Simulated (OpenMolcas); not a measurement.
# [CrH6O6]4− ([Cr(OH)6]4-), step by step

We compute a series of 13 runs (ROHF/ANO-RCC-MB, CASSCF(4,5)/ANO-RCC-VDZP, CASPT2(4,5)/ANO-RCC-VDZP, PC-NEVPT2(4,5)/ANO-RCC-VDZP, MC-PDFT[ftPBE](4,5)/ANO-RCC-VDZP, SC-NEVPT2(4,5)/ANO-RCC-VDZP, CASPT2[IPEA 0](4,5)/ANO-RCC-VDZP) of CrH6O6. 

The calculation is run with OpenMolcas 26.06.

## 1. The structure to begin with

The species is [CrH6O6]4− (13 atoms), meant as a triplet with charge -4. SMILES: `[OH][Cr-4]([OH])([OH])([OH])([OH])[OH]`. The shape comes from GFN2-xTB, which is rough for such elements, and wasn't checked as a minimum. This is one conformer, not always the lowest.

Bond lengths: Cr1–O2 2.383 Å, Cr1–O4 2.390 Å, Cr1–O6 2.400 Å, Cr1–O8 2.368 Å, Cr1–O10 2.342 Å, Cr1–O12 2.391 Å, O2–H3 0.970 Å, O4–H5 0.968 Å, O6–H7 0.969 Å, O8–H9 0.968 Å, O10–H11 0.968 Å, O12–H13 0.969 Å. Some angles: O2–Cr1–O4 173.7°, O2–Cr1–O6 81.0°, O2–Cr1–O8 102.5°, O2–Cr1–O10 96.9°, O2–Cr1–O12 79.9°, O4–Cr1–O6 93.9°, O4–Cr1–O8 82.5°, O4–Cr1–O10 87.6°, O4–Cr1–O12 95.6°, O6–Cr1–O8 176.3°.

## 2. The energy at ROHF/ANO-RCC-MB (DKH2) (run 1)

step1.input

```
* CrH6O6 Hartree-Fock

&GATEWAY
  Coord
  13
  angstrom
  Cr      -0.100530       0.070450       0.037730
  O        0.389970      -0.078920       2.364730
  H        0.279230      -1.029160       2.206800
  O       -0.399210       0.047310      -2.333450
  H        0.453180       0.499820      -2.409090
  O        2.286740      -0.141980      -0.094420
  H        2.213830       0.012950       0.859410
  O       -2.462080       0.243420       0.020840
  H       -2.352800       0.106370      -0.931060
  O       -0.282720       2.403170      -0.060830
  H       -1.234280       2.251330       0.033200
  O        0.144180      -2.296980       0.263980
  H        1.064460      -2.087780       0.042170
  Basis = ANO-RCC-MB
  Group = NoSym

&SEWARD

&SCF
  UHF
  Charge = -4
  Spin = 3
  PrOrbitals = 1 2

&RASSCF
  FileOrb = $Project.UnaOrb
  Spin = 3
  Nactel = 2 0 0
  Inactive = 40
  Ras2 = 2
  OutOrbitals = Canonical
  OrbListing = NoCore
```

Started as:

```sh
export MOLCAS_MEM=1860
pymolcas step1.input > step1.log
```

Log (excerpt; [...] marks lines left out):

```text
--- Start Module: gateway ---
[...]
--- Stop Module: gateway /rc=_RC_ALL_IS_WELL_ ---
[...]
      Basis functions           54
[...]
--- Start Module: scf ---
[...]
       Convergence after 130 Iterations
[...]
::    Total SCF energy                              -1501.2307761084
[...]
      Total spin, S                                     1.0019744793
[...]
--- Stop Module: scf /rc=_RC_ALL_IS_WELL_ ---
[...]
--- Start Module: rasscf ---
[...]
      Number of active orbitals                  2
[...]
      Spin quantum number                      1.0
[...]
      Active orbitals                            2
[...]
      Number of CSFs                             1
[...]
      Number of root(s) required                 1
[...]
      Convergence after 42 iterations
[...]
      printout of CI-coefficients larger than  0.05 for root  1
      energy=   -1501.230071
      conf/sym  11     Coeff  Weight
             1  uu   1.00000 1.00000
      Natural orbitals and occupation numbers for root  1
      sym 1:   1.000000   1.000000
      ************************************************************************************************************************
      *                                                    Final results                                                     *
[...]
::    RASSCF root number  1 Total energy:  -1501.23007088
[...]
      Total electronic charge=   82.000000
      Total            charge=   -4.000000
[...]
      Dipole Moment (debye):
      Origin of the operator (angstrom)=   -0.0647    0.0404    0.0281
                   X=  1.5953E-01               Y= -4.1523E-02               Z= -2.0883E-01           Total=  2.6605E-01
      Center of Charge (angstrom)
[...]
--- Stop Module: rasscf /rc=_RC_ALL_IS_WELL_ ---
[...]
```

Run time: 24 s. Hardware: 1 thread of Arm Neoverse V1, shared host; peak memory 0.41 GiB.

## 3. The excited states at CASSCF(4,5)/ANO-RCC-VDZP (DKH2, RICD fitting, 10 states averaged) (run 2)

step2.inp

```
&GATEWAY
COORD
13
angstrom
Cr      -0.100530       0.070450       0.037730
O        0.389970      -0.078920       2.364730
H        0.279230      -1.029160       2.206800
O       -0.399210       0.047310      -2.333450
H        0.453180       0.499820      -2.409090
O        2.286740      -0.141980      -0.094420
H        2.213830       0.012950       0.859410
O       -2.462080       0.243420       0.020840
H       -2.352800       0.106370      -0.931060
O       -0.282720       2.403170      -0.060830
H       -1.234280       2.251330       0.033200
O        0.144180      -2.296980       0.263980
H        1.064460      -2.087780       0.042170
BASIS=ANO-RCC-MB
GROUP=NoSym
&SEWARD
&RASSCF
FILEORB=$CurrDir/step1.RasOrb
ALTER=1
1 43 45
SPIN=3
NACTEL=4 0 0
INACTIVE=39
RAS2=5
CIROOT=10 10 1
ORBLISTING=Nothing
>>> COPY $Project.RunFile RUNFIL1
>>> COPY $Project.RasOrb INPORB
&GATEWAY
COORD
13
angstrom
Cr      -0.100530       0.070450       0.037730
O        0.389970      -0.078920       2.364730
H        0.279230      -1.029160       2.206800
O       -0.399210       0.047310      -2.333450
H        0.453180       0.499820      -2.409090
O        2.286740      -0.141980      -0.094420
H        2.213830       0.012950       0.859410
O       -2.462080       0.243420       0.020840
H       -2.352800       0.106370      -0.931060
O       -0.282720       2.403170      -0.060830
H       -1.234280       2.251330       0.033200
O        0.144180      -2.296980       0.263980
H        1.064460      -2.087780       0.042170
BASIS=ANO-RCC-VDZP
GROUP=NoSym
RICD
&SEWARD
>>> COPY $Project.RunFile RUNFIL2
&EXPBAS
&RASSCF
FILEORB=$Project.ExpOrb
SPIN=3
NACTEL=4 0 0
INACTIVE=39
RAS2=5
CIROOT=10 10 1
ORBLISTING=NoCore
ORBAPPEAR=Compact
```

Started as:

```sh
export MOLCAS_MEM=1860
pymolcas step2.inp > step2.log
```

Log (excerpt; [...] marks lines left out):

```text
--- Start Module: gateway ---
[...]
      Basis functions           54
[...]
      Number of active orbitals                  5
[...]
      Spin quantum number                      1.0
[...]
      Active orbitals                            5
[...]
      Number of CSFs                            45
[...]
      Number of root(s) required                10
[...]
      Convergence after 12 iterations
[...]
      printout of CI-coefficients larger than  0.05 for root  1
      energy=   -1501.239025
      conf/sym  11111     Coeff  Weight
             1  2uu00   0.42485 0.18050
             2  u2u00   0.85938 0.73853
             4  2u0u0  -0.05269 0.00278
             5  2u00u  -0.08172 0.00668
             6  u20u0   0.09140 0.00835
            17  u020u  -0.06024 0.00363
[...]
      Natural orbitals and occupation numbers for root  1
      sym 1:   0.995218   1.883230   1.004292   0.031925   0.085334
      Natural orbitals and occupation numbers for root  2
      sym 1:   1.003857   0.996028   1.872683   0.098171   0.029261
      Natural orbitals and occupation numbers for root  3
      sym 1:   1.871262   0.997395   1.001348   0.030765   0.099230
[...]
::    RASSCF root number  1 Total energy:  -1501.23902549
::    RASSCF root number  2 Total energy:  -1501.23805002
[...]
      Basis functions          148
[...]
      Convergence after 19 iterations
[...]
      Natural orbitals and occupation numbers for root  7
      sym 1:   0.994160   1.370433   0.631466   0.310012   0.693929
      Natural orbitals and occupation numbers for root  8
      sym 1:   0.956334   0.329421   1.692126   0.862318   0.159801
      Natural orbitals and occupation numbers for root  9
      sym 1:   0.687476   1.444593   0.777790   0.608018   0.482124
      Natural orbitals and occupation numbers for root 10
      sym 1:   1.547390   0.462540   0.907459   0.325380   0.757231
      ************************************************************************************************************************
      *                                                    Final results                                                     *
[...]
::    RASSCF root number  7 Total energy:  -1501.97029991
::    RASSCF root number  8 Total energy:  -1501.96969528
::    RASSCF root number  9 Total energy:  -1501.96773693
::    RASSCF root number 10 Total energy:  -1501.96620438
[...]
      Total electronic charge=   82.000000
      Total            charge=   -4.000000
[...]
```

It took 66 s on 1 thread of Arm Neoverse V1, shared host; peak memory 0.41 GiB.

The roots found:

| excited state | energy (eV) |
| --- | --- |
| 1 | 0.027 |
| 2 | 0.080 |
| 3 | 0.506 |
| 4 | 0.544 |
| 5 | 0.613 |
| 6 | 0.620 |
| 7 | 0.637 |
| 8 | 0.690 |
| 9 | 0.732 |

Runs 3 to 12 aren't shown in full; the table further down has their settings and results.

[end of part 1 of 2]
